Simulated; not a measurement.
# Zirconium, beta-Sn type under PBEsol: from relaxation to bulk modulus, part 2 of 2

Aim: take zirconium in the beta-Sn type structure, relax it, solve it on a dense k-mesh, then scale the cell to 7 volumes from 88 to 112 % of the relaxed one and try a fit of the equation of state. Spin polarisation is left out. The k-meshes are 12×12×8 for the relaxation; 19×19×10 for the dense run; 13×13×7 for the volumes.

DFT, PBEsol, plane waves (420 eV) with PAW, scalar-relativistic. Earlier steps stand in the parts before.

## (3) Dense single point

Input file input.yaml:

```yaml
crystal:
  lattice:
    - [-1.7578552318, 2.1402399748, 1.5695508273]
    - [2.1402399748, -1.7578552318, 1.5695508273]
    - [3.5676580693, 3.5676580693, -0.8692124702]
  atoms:
    - { symbol: Zr, position: [0.042023322, 0.957976678, 1.0] }
    - { symbol: Zr, position: [0.707976678, 0.292023322, 0.5] }
hamiltonian:
  xc: pbesol
  pseudopotentials:
    kind: paw
    paw:
      Zr: "pseudopotentials/Zr.paw"
basis:
  ecutwfc: 420
  fft_grid_basis: typed
kpoints:
  mp_grid: { grid: [19, 19, 10], shift: [0, 0, 0] }
magnetization:
  spin_polarized: false
scf:
  occupations: { method: fermi_dirac, width: 0.1 }
output:
  write_density: true
  write_potential: true
  elf: true
  volumetric_format: npy
```

On the command line:

```bash
> dft run input.yaml --threads 2 --pin off --max-ram 5120MiB --backend cpu --events-out ev --progress --plain --runs-dir out
```

Log, shortened:

```text
Warning: 4 symmetry operations that the atoms keep within the bar at which the run's group was sought (crystal.symmetry.tolerance 1.0e-5, or twice it) were not taken beside the 4 unitary ones that the detection took (of a slab, those that keep its plane). If the more symmetric cell is [...]
Warning: <dir> the record states the generating functional pbe (its physics header spells it `PBE`), which answers neither for hamiltonian.xc's functional nor for the pbesol family's — results may be inconsistent (PPs are generated against a specific XC)
Warning: RAYON_NUM_THREADS=2 ignored (pool sized by the plan → 2); use --threads N
[...]
Pseudopotentials: kind: paw
[...]
Symmetry: 4 space group operations
k-points: 960 of 3610
[...]
SCF iter   1: F=—  HF=-8257.306153 eV  |F-HF|=—  |Δ(HF+E_count)|=         —  Δρ=3.22e-3  dr2=1.76e-3  ethr=1.77e-3  ⟨swp⟩=4.8  Hψ=65238  notcnv=0
[...]
SCF iter   6: F=-8257.305268 eV  HF=-8257.305268 eV  |F-HF|=1.86e-9  |Δ(HF+E_count)|=   1.10e-8  Δρ=3.57e-6  dr2=3.27e-9  ethr=1.88e-10  ⟨swp⟩=1.0  Hψ=46087  notcnv=0
[...]
SCF converged after 6 iterations
Free energy (F): -8257.305268 eV
[...]
E sigma→0 (E₀):  -8257.270707 eV
Entropy (-TS):   -0.069122 eV (-34.561 meV/atom)
Fermi energy:    14.420391 eV
[...]
--- Band table (eV; the first three rows and the last of 960) ---
  k-point 0: bands = ["-34.1998", "-34.0251", "-12.8113", "-11.8369", "-11.8343", "-11.6928", "-11.6842", "-11.6842", "8.7250", "11.3126", "15.3206", "15.3391", "15.3956", "15.7004", "16.0336", "16.0395"]
[...]
```

It took 39 s on 2 threads of AMD EPYC 7R43 (Zen 3), shared host; peak memory 0.88 GiB.

Density in a lattice plane of the grid's cell (edges 3.18 and 5.12 Å, at 0.292 of the third edge), which holds Zr.

Ten even steps from '0' (0.16 e/Å³) to '9' (3.96 e/Å³):
```
00111000000000
00000000000000
00000000000000
00000000000000
00000000000000
00000000001000
00000000234320
00000002588752
10000015899984
10000026997995
10000015899984
00000002588752
00000000234320
00000000001000
00000000000000
00000000000000
00000000000000
00000000000000
00111000000000
01111000000000
```
Columns run along the first of these edges and rows up along the second, over one cell in 14 and 20 even steps from the bottom left corner. Atoms in the plane (fractional): Zr at (0.71, 0.50).

ELF in the same plane.

Ten even steps from '0' (0.09) to '9' (0.80):
```
12443212478642
11222112578742
11110013577753
21111123455543
22333222222222
12444211233311
01343113689852
21232137999996
41121159964698
51111269820389
41121159964698
21232137999996
01343113689852
12444211233311
22333222222222
21111123455543
11110013577753
11222112578742
12443212478642
23554311477642
```
Columns run along the first of these edges and rows up along the second, over one cell in 14 and 20 even steps from the bottom left corner. Atoms in the plane (fractional): Zr at (0.71, 0.50).

Both are smooth fields of the valence electrons: close to the nuclei they are not physical.

Maxima of ELF outside the ion cores: 0.72 between the atoms, 2.2 Å from Zr.

## (4) The cell scaled to 88 % of its volume

Input file input.yaml:

```yaml
crystal:
  lattice:
    - [-1.6845244927, 2.0509576628, 1.5040754001]
    - [2.0509576628, -1.6845244927, 1.5040754001]
    - [3.4188295433, 3.4188295433, -0.8329523779]
  atoms:
    - { symbol: Zr, position: [0.042023322, 0.957976678, 1.0] }
    - { symbol: Zr, position: [0.707976678, 0.292023322, 0.5] }
hamiltonian:
  xc: pbesol
  pseudopotentials:
    kind: paw
    paw:
      Zr: "pseudopotentials/Zr.paw"
basis:
  ecutwfc: 420
  fft_grid_basis: typed
kpoints:
  mp_grid: { grid: [13, 13, 7], shift: [0, 0, 0] }
magnetization:
  spin_polarized: false
scf:
  occupations: { method: fermi_dirac, width: 0.1 }
  lower_state_search: "off"
output:
  stress: true
```

On the command line:

```bash
> dft run input.yaml --threads 2 --pin off --max-ram 5120MiB --backend cpu --events-out ev --progress --plain --runs-dir out
```

Log, shortened:

```text
Warning: 4 symmetry operations that the atoms keep within the bar at which the run's group was sought (crystal.symmetry.tolerance 1.0e-5, or twice it) were not taken beside the 4 unitary ones that the detection took (of a slab, those that keep its plane). If the more symmetric cell is [...]
Warning: <dir> the record states the generating functional pbe (its physics header spells it `PBE`), which answers neither for hamiltonian.xc's functional nor for the pbesol family's — results may be inconsistent (PPs are generated against a specific XC)
Warning: RAYON_NUM_THREADS=2 ignored (pool sized by the plan → 2); use --threads N
[...]
[... 1 set-up line as earlier in the session ...]
[...]
[... 1 set-up line as earlier in the session ...]
k-points: 322 of 1183
[...]
SCF iter   1: F=—  HF=-8257.068995 eV  |F-HF|=—  |Δ(HF+E_count)|=         —  Δρ=4.03e-3  dr2=2.83e-3  ethr=1.77e-3  ⟨swp⟩=4.9  Hψ=21995  notcnv=0
[...]
SCF iter   6: F=-8257.068249 eV  HF=-8257.068249 eV  |F-HF|=1.25e-8  |Δ(HF+E_count)|=   6.65e-8  Δρ=8.36e-6  dr2=1.70e-8  ethr=4.17e-10  ⟨swp⟩=3.4  Hψ=14631  notcnv=0
[...]
SCF converged after 6 iterations
Free energy (F): -8257.068249 eV
[...]
E sigma→0 (E₀):  -8257.035771 eV
Entropy (-TS):   -0.064955 eV (-32.478 meV/atom)
Fermi energy:    16.681402 eV
[...]
--- Stress (GPa, compression-positive) ---
       15.736796       1.068992      -0.261163
        1.068992      15.736796      -0.261163
       -0.261163      -0.261163      14.725012
  P = ⅓ Tr σ = 15.3995 GPa (153.995 kbar)
```

Wall time 11 s (2 threads of AMD EPYC 7R43 (Zen 3), shared host); peak memory 0.54 GiB.

## (5) The cell scaled to 92 % of its volume

Changes to input.yaml since step 4:

```diff
@@ -2,5 +2,5 @@
   lattice:
-    - [-1.6845244927, 2.0509576628, 1.5040754001]
-    - [2.0509576628, -1.6845244927, 1.5040754001]
-    - [3.4188295433, 3.4188295433, -0.8329523779]
+    - [-1.7096703566, 2.0815734849, 1.5265275968]
+    - [2.0815734849, -1.7096703566, 1.5265275968]
+    - [3.469864374, 3.469864374, -0.8453863361]
   atoms:
```

On the command line:

```bash
> dft run input.yaml --threads 2 --pin off --max-ram 5120MiB --backend cpu --events-out ev --progress --plain --runs-dir out
```

Log, shortened:

```text
Warning: 4 symmetry operations that the atoms keep within the bar at which the run's group was sought (crystal.symmetry.tolerance 1.0e-5, or twice it) were not taken beside the 4 unitary ones that the detection took (of a slab, those that keep its plane). If the more symmetric cell is [...]
Warning: <dir> the record states the generating functional pbe (its physics header spells it `PBE`), which answers neither for hamiltonian.xc's functional nor for the pbesol family's — results may be inconsistent (PPs are generated against a specific XC)
Warning: RAYON_NUM_THREADS=2 ignored (pool sized by the plan → 2); use --threads N
[...]
[... 1 set-up line as earlier in the session ...]
[...]
[... 1 set-up line as earlier in the session ...]
k-points: 322 of 1183
[...]
SCF iter   1: F=—  HF=-8257.206970 eV  |F-HF|=—  |Δ(HF+E_count)|=         —  Δρ=3.70e-3  dr2=2.27e-3  ethr=1.77e-3  ⟨swp⟩=4.9  Hψ=21997  notcnv=0
[...]
SCF iter   6: F=-8257.206192 eV  HF=-8257.206192 eV  |F-HF|=6.58e-9  |Δ(HF+E_count)|=   5.05e-8  Δρ=6.06e-6  dr2=9.16e-9  ethr=4.17e-10  ⟨swp⟩=3.2  Hψ=14513  notcnv=0
[...]
SCF converged after 6 iterations
Free energy (F): -8257.206192 eV
[...]
E sigma→0 (E₀):  -8257.172759 eV
Entropy (-TS):   -0.066866 eV (-33.433 meV/atom)
Fermi energy:    15.867710 eV
[...]
--- Stress (GPa, compression-positive) ---
        9.560001       0.624776      -0.153564
        0.624776       9.560001      -0.153564
       -0.153564      -0.153564       8.960906
  P = ⅓ Tr σ = 9.3603 GPa (93.603 kbar)
```

Run time: 8.7 s. Hardware: 2 threads of AMD EPYC 7R43 (Zen 3), shared host; peak memory 0.56 GiB.

## (6) The cell scaled to 96 % of its volume

Changes to input.yaml since step 5:

```diff
@@ -2,5 +2,5 @@
   lattice:
-    - [-1.7096703566, 2.0815734849, 1.5265275968]
-    - [2.0815734849, -1.7096703566, 1.5265275968]
-    - [3.469864374, 3.469864374, -0.8453863361]
+    - [-1.7340975191, 2.1113142671, 1.5483380806]
+    - [2.1113142671, -1.7340975191, 1.5483380806]
+    - [3.519440563, 3.519440563, -0.8574649156]
   atoms:
```

On the command line:

```bash
> dft run input.yaml --threads 2 --pin off --max-ram 5120MiB --backend cpu --events-out ev --progress --plain --runs-dir out
```

Log, shortened:

```text
Warning: 4 symmetry operations that the atoms keep within the bar at which the run's group was sought (crystal.symmetry.tolerance 1.0e-5, or twice it) were not taken beside the 4 unitary ones that the detection took (of a slab, those that keep its plane). If the more symmetric cell is [...]
Warning: <dir> the record states the generating functional pbe (its physics header spells it `PBE`), which answers neither for hamiltonian.xc's functional nor for the pbesol family's — results may be inconsistent (PPs are generated against a specific XC)
Warning: RAYON_NUM_THREADS=2 ignored (pool sized by the plan → 2); use --threads N
[...]
[... 1 set-up line as earlier in the session ...]
[...]
[... 1 set-up line as earlier in the session ...]
k-points: 322 of 1183
[...]
SCF iter   1: F=—  HF=-8257.282801 eV  |F-HF|=—  |Δ(HF+E_count)|=         —  Δρ=3.44e-3  dr2=1.96e-3  ethr=1.77e-3  ⟨swp⟩=4.8  Hψ=21957  notcnv=0
[...]
SCF iter   6: F=-8257.281921 eV  HF=-8257.281921 eV  |F-HF|=3.79e-9  |Δ(HF+E_count)|=   3.80e-8  Δρ=4.72e-6  dr2=5.79e-9  ethr=4.07e-10  ⟨swp⟩=2.3  Hψ=19351  notcnv=0
[...]
SCF converged after 6 iterations
Free energy (F): -8257.281921 eV
[...]
E sigma→0 (E₀):  -8257.247683 eV
Entropy (-TS):   -0.068474 eV (-34.237 meV/atom)
Fermi energy:    15.117144 eV
[...]
--- Stress (GPa, compression-positive) ---
        4.378232       0.297870      -0.074479
        0.297870       4.378232      -0.074479
       -0.074479      -0.074479       4.082043
  P = ⅓ Tr σ = 4.2795 GPa (42.795 kbar)
```

Run time: 13 s. Hardware: 2 threads of AMD EPYC 7R43 (Zen 3), shared host; peak memory 0.56 GiB.

## (7) The cell scaled to 100 % of its volume

Changes to input.yaml since step 6:

```diff
@@ -2,5 +2,5 @@
   lattice:
-    - [-1.7340975191, 2.1113142671, 1.5483380806]
-    - [2.1113142671, -1.7340975191, 1.5483380806]
-    - [3.519440563, 3.519440563, -0.8574649156]
+    - [-1.7578552318, 2.1402399748, 1.5695508273]
+    - [2.1402399748, -1.7578552318, 1.5695508273]
+    - [3.5676580693, 3.5676580693, -0.8692124702]
   atoms:
@@ -26 +26,5 @@
   stress: true
+  write_density: true
+  write_potential: true
+  elf: true
+  volumetric_format: npy
```

On the command line:

```bash
> dft run input.yaml --threads 2 --pin off --max-ram 5120MiB --backend cpu --events-out ev --progress --plain --runs-dir out
```

Log, shortened:

```text
Warning: 4 symmetry operations that the atoms keep within the bar at which the run's group was sought (crystal.symmetry.tolerance 1.0e-5, or twice it) were not taken beside the 4 unitary ones that the detection took (of a slab, those that keep its plane). If the more symmetric cell is [...]
Warning: <dir> the record states the generating functional pbe (its physics header spells it `PBE`), which answers neither for hamiltonian.xc's functional nor for the pbesol family's — results may be inconsistent (PPs are generated against a specific XC)
Warning: RAYON_NUM_THREADS=2 ignored (pool sized by the plan → 2); use --threads N
[...]
[... 1 set-up line as earlier in the session ...]
[...]
SCF converged after 6 iterations
Free energy (F): -8257.305180 eV
[...]
E sigma→0 (E₀):  -8257.270192 eV
Entropy (-TS):   -0.069976 eV (-34.988 meV/atom)
Fermi energy:    14.423298 eV
[...]
--- Stress (GPa, compression-positive) ---
        0.013040       0.068472      -0.019073
        0.068472       0.013040      -0.019073
       -0.019073      -0.019073      -0.071297
  P = ⅓ Tr σ = -0.0151 GPa (-0.151 kbar)
--- Band table (eV; the first three rows and the last of 322) ---
  k-point 0: bands = ["-34.1995", "-34.0248", "-12.8110", "-11.8366", "-11.8340", "-11.6924", "-11.6840", "-11.6839", "8.7250", "11.3128", "15.3208", "15.3393", "15.3958", "15.7003", "16.0338", "16.0398"]
[...]
```

It took 14 s on 2 threads of AMD EPYC 7R43 (Zen 3), shared host; peak memory 0.57 GiB.

## (8) The cell scaled to 104 % of its volume

Changes to input.yaml since step 7:

```diff
@@ -2,5 +2,5 @@
   lattice:
-    - [-1.7578552318, 2.1402399748, 1.5695508273]
-    - [2.1402399748, -1.7578552318, 1.5695508273]
-    - [3.5676580693, 3.5676580693, -0.8692124702]
+    - [-1.7809875587, 2.1684042569, 1.5902051804]
+    - [2.1684042569, -1.7809875587, 1.5902051804]
+    - [3.6146063225, 3.6146063225, -0.8806507881]
   atoms:
@@ -26,5 +26 @@
   stress: true
-  write_density: true
-  write_potential: true
-  elf: true
-  volumetric_format: npy
```

On the command line:

```bash
> dft run input.yaml --threads 2 --pin off --max-ram 5120MiB --backend cpu --events-out ev --progress --plain --runs-dir out
```

Log, shortened:

```text
Warning: 4 symmetry operations that the atoms keep within the bar at which the run's group was sought (crystal.symmetry.tolerance 1.0e-5, or twice it) were not taken beside the 4 unitary ones that the detection took (of a slab, those that keep its plane). If the more symmetric cell is [...]
Warning: <dir> the record states the generating functional pbe (its physics header spells it `PBE`), which answers neither for hamiltonian.xc's functional nor for the pbesol family's — results may be inconsistent (PPs are generated against a specific XC)
Warning: RAYON_NUM_THREADS=2 ignored (pool sized by the plan → 2); use --threads N
[...]
[... 1 set-up line as earlier in the session ...]
[...]
[... 1 set-up line as earlier in the session ...]
k-points: 322 of 1183
[...]
SCF iter   1: F=—  HF=-8257.285134 eV  |F-HF|=—  |Δ(HF+E_count)|=         —  Δρ=3.13e-3  dr2=1.70e-3  ethr=1.77e-3  ⟨swp⟩=4.7  Hψ=21860  notcnv=0
[...]
SCF iter   6: F=-8257.284069 eV  HF=-8257.284069 eV  |F-HF|=1.44e-9  |Δ(HF+E_count)|=   7.89e-9  Δρ=2.78e-6  dr2=2.44e-9  ethr=1.36e-10  ⟨swp⟩=1.5  Hψ=16240  notcnv=0
[...]
SCF converged after 6 iterations
Free energy (F): -8257.284069 eV
[...]
E sigma→0 (E₀):  -8257.248197 eV
Entropy (-TS):   -0.071745 eV (-35.872 meV/atom)
Fermi energy:    13.780182 eV
[...]
--- Stress (GPa, compression-positive) ---
       -3.665885      -0.089118       0.019075
       -0.089118      -3.665885       0.019075
        0.019075       0.019075      -3.604004
  P = ⅓ Tr σ = -3.6453 GPa (-36.453 kbar)
```

Run time: 11 s. Hardware: 2 threads of AMD EPYC 7R43 (Zen 3), shared host; peak memory 0.57 GiB.

## (9) The cell scaled to 108 % of its volume

Changes to input.yaml since step 8:

```diff
@@ -2,5 +2,5 @@
   lattice:
-    - [-1.7809875587, 2.1684042569, 1.5902051804]
-    - [2.1684042569, -1.7809875587, 1.5902051804]
-    - [3.6146063225, 3.6146063225, -0.8806507881]
+    - [-1.8035340985, 2.1958553262, 1.610336497]
+    - [2.1958553262, -1.8035340985, 1.610336497]
+    - [3.6603656907, 3.6603656907, -0.8917994499]
   atoms:
@@ -26 +26,5 @@
   stress: true
+  write_density: true
+  write_potential: true
+  elf: true
+  volumetric_format: npy
```

On the command line:

```bash
> dft run input.yaml --threads 2 --pin off --max-ram 5120MiB --backend cpu --events-out ev --progress --plain --runs-dir out
```

Log, shortened:

```text
Warning: 4 symmetry operations that the atoms keep within the bar at which the run's group was sought (crystal.symmetry.tolerance 1.0e-5, or twice it) were not taken beside the 4 unitary ones that the detection took (of a slab, those that keep its plane). If the more symmetric cell is [...]
Warning: <dir> the record states the generating functional pbe (its physics header spells it `PBE`), which answers neither for hamiltonian.xc's functional nor for the pbesol family's — results may be inconsistent (PPs are generated against a specific XC)
Warning: RAYON_NUM_THREADS=2 ignored (pool sized by the plan → 2); use --threads N
[...]
[... 1 set-up line as earlier in the session ...]
[...]
SCF iter   6: F=-8257.225491 eV  HF=-8257.225491 eV  |F-HF|=1.57e-9  |Δ(HF+E_count)|=   2.86e-8  Δρ=2.78e-6  dr2=2.95e-9  ethr=4.06e-10  ⟨swp⟩=5.0  Hψ=30029  notcnv=0
[...]
SCF converged after 6 iterations
Free energy (F): -8257.225491 eV
[...]
E sigma→0 (E₀):  -8257.188550 eV
Entropy (-TS):   -0.073881 eV (-36.941 meV/atom)
Fermi energy:    13.182265 eV
[...]
--- Stress (GPa, compression-positive) ---
       -6.761749      -0.199253       0.045858
       -0.199253      -6.761749       0.045858
        0.045858       0.045858      -6.596687
  P = ⅓ Tr σ = -6.7067 GPa (-67.067 kbar)
--- Band table (eV; the first three rows and the last of 322) ---
  k-point 0: bands = ["-35.5948", "-35.4683", "-14.0683", "-13.3040", "-13.3019", "-13.1954", "-13.1829", "-13.1828", "7.6201", "10.2739", "14.0663", "14.0832", "14.1274", "14.1753", "14.7057", "14.7113"]
[...]
```

It took 14 s on 2 threads of AMD EPYC 7R43 (Zen 3), shared host; peak memory 0.58 GiB.

## (10) The cell scaled to 112 % of its volume

Changes to input.yaml since step 9:

```diff
@@ -2,5 +2,5 @@
   lattice:
-    - [-1.8035340985, 2.1958553262, 1.610336497]
-    - [2.1958553262, -1.8035340985, 1.610336497]
-    - [3.6603656907, 3.6603656907, -0.8917994499]
+    - [-1.8255305846, 2.2226366892, 1.6299766826]
+    - [2.2226366892, -1.8255305846, 1.6299766826]
+    - [3.7050086964, 3.7050086964, -0.9026761249]
   atoms:
```

On the command line:

```bash
> dft run input.yaml --threads 2 --pin off --max-ram 5120MiB --backend cpu --events-out ev --progress --plain --runs-dir out
```

Log, shortened:

```text
Warning: 4 symmetry operations that the atoms keep within the bar at which the run's group was sought (crystal.symmetry.tolerance 1.0e-5, or twice it) were not taken beside the 4 unitary ones that the detection took (of a slab, those that keep its plane). If the more symmetric cell is [...]
Warning: <dir> the record states the generating functional pbe (its physics header spells it `PBE`), which answers neither for hamiltonian.xc's functional nor for the pbesol family's — results may be inconsistent (PPs are generated against a specific XC)
Warning: RAYON_NUM_THREADS=2 ignored (pool sized by the plan → 2); use --threads N
[...]
[... 1 set-up line as earlier in the session ...]
[...]
SCF iter   6: F=-8257.135353 eV  HF=-8257.135353 eV  |F-HF|=7.75e-10  |Δ(HF+E_count)|=   4.07e-8  Δρ=3.00e-6  dr2=2.91e-9  ethr=4.17e-10  ⟨swp⟩=7.1  Hψ=29131  notcnv=0
[...]
SCF converged after 6 iterations
Free energy (F): -8257.135353 eV
[...]
E sigma→0 (E₀):  -8257.097175 eV
Entropy (-TS):   -0.076355 eV (-38.178 meV/atom)
Fermi energy:    12.624823 eV
[...]
--- Stress (GPa, compression-positive) ---
       -9.361319      -0.276792       0.064807
       -0.276792      -9.361319       0.064807
        0.064807       0.064807      -9.122861
  P = ⅓ Tr σ = -9.2818 GPa (-92.818 kbar)
--- Band table (eV; the first three rows and the last of 322) ---
  k-point 0: bands = ["-36.2329", "-36.1247", "-14.6485", "-13.9689", "-13.9670", "-13.8745", "-13.8606", "-13.8606", "7.1354", "9.8070", "13.4975", "13.5036", "13.5137", "13.5527", "14.1043", "14.1097"]
[...]
```

It took 15 s on 2 threads of AMD EPYC 7R43 (Zen 3), shared host; peak memory 0.59 GiB.

## (11) Fitting the volumes

All volumes keep the relaxed shape and fractional coordinates.

| V (Å³/atom) | E − E₀ (meV/atom) | P from the stress (GPa) | P from the fit (GPa) |
| --- | --- | --- | --- |
| 19.779 | 117.2 | 15.40 | 15.30 |
| 20.678 | 48.7 | 9.36 | 9.29 |
| 21.577 | 11.2 | 4.28 | 4.21 |
| 22.476 | 0.0 | -0.02 | -0.09 |
| 23.375 | 11.0 | -3.65 | -3.73 |
| 24.274 | 40.8 | -6.71 | -6.81 |
| 25.173 | 86.5 | -9.28 | -9.42 |

A third-order Birch-Murnaghan fit gives V₀ = 22.456 Å³/atom, B₀ = 99 GPa and B₀′ = 3.2; it misses no point by more than 0.02 meV/atom.

The fit is made to E(σ → 0), while the stress belongs to the free energy F; that is one source of the offset between the two pressures.

## (12) Summary of results

The summary covers parts 1 to 2.

| quantity | value |
| --- | --- |
| space group (spins left aside) | P6_3/mmc (No. 194) |
| conventional cell | a = 3.183 Å, c = 5.120 Å (c/a = 1.608) |
| volume | 22.476 Å³/atom |
| shortest distance | 3.151 Å |
| gap on the mesh | none (levels filled in part) |
| highest ELF outside the cores | 0.72, 2.18 Å from the nearest atom |
| V₀, B₀, B₀′ | 22.456 Å³/atom, 99 GPa, 3.2 |

**Reading.** The relaxation shrank the cell by 8.1 % in volume. The cell has left its prototype: it ends as hcp. What follows belongs to that structure, not to the type named at the start. The mesh has less symmetry than the lattice, which may have let the distortion in. No gap shows: it is a metal or semimetal at this level. The fitted modulus is 99 GPa; letting shape and positions relax at each volume could only lower it.
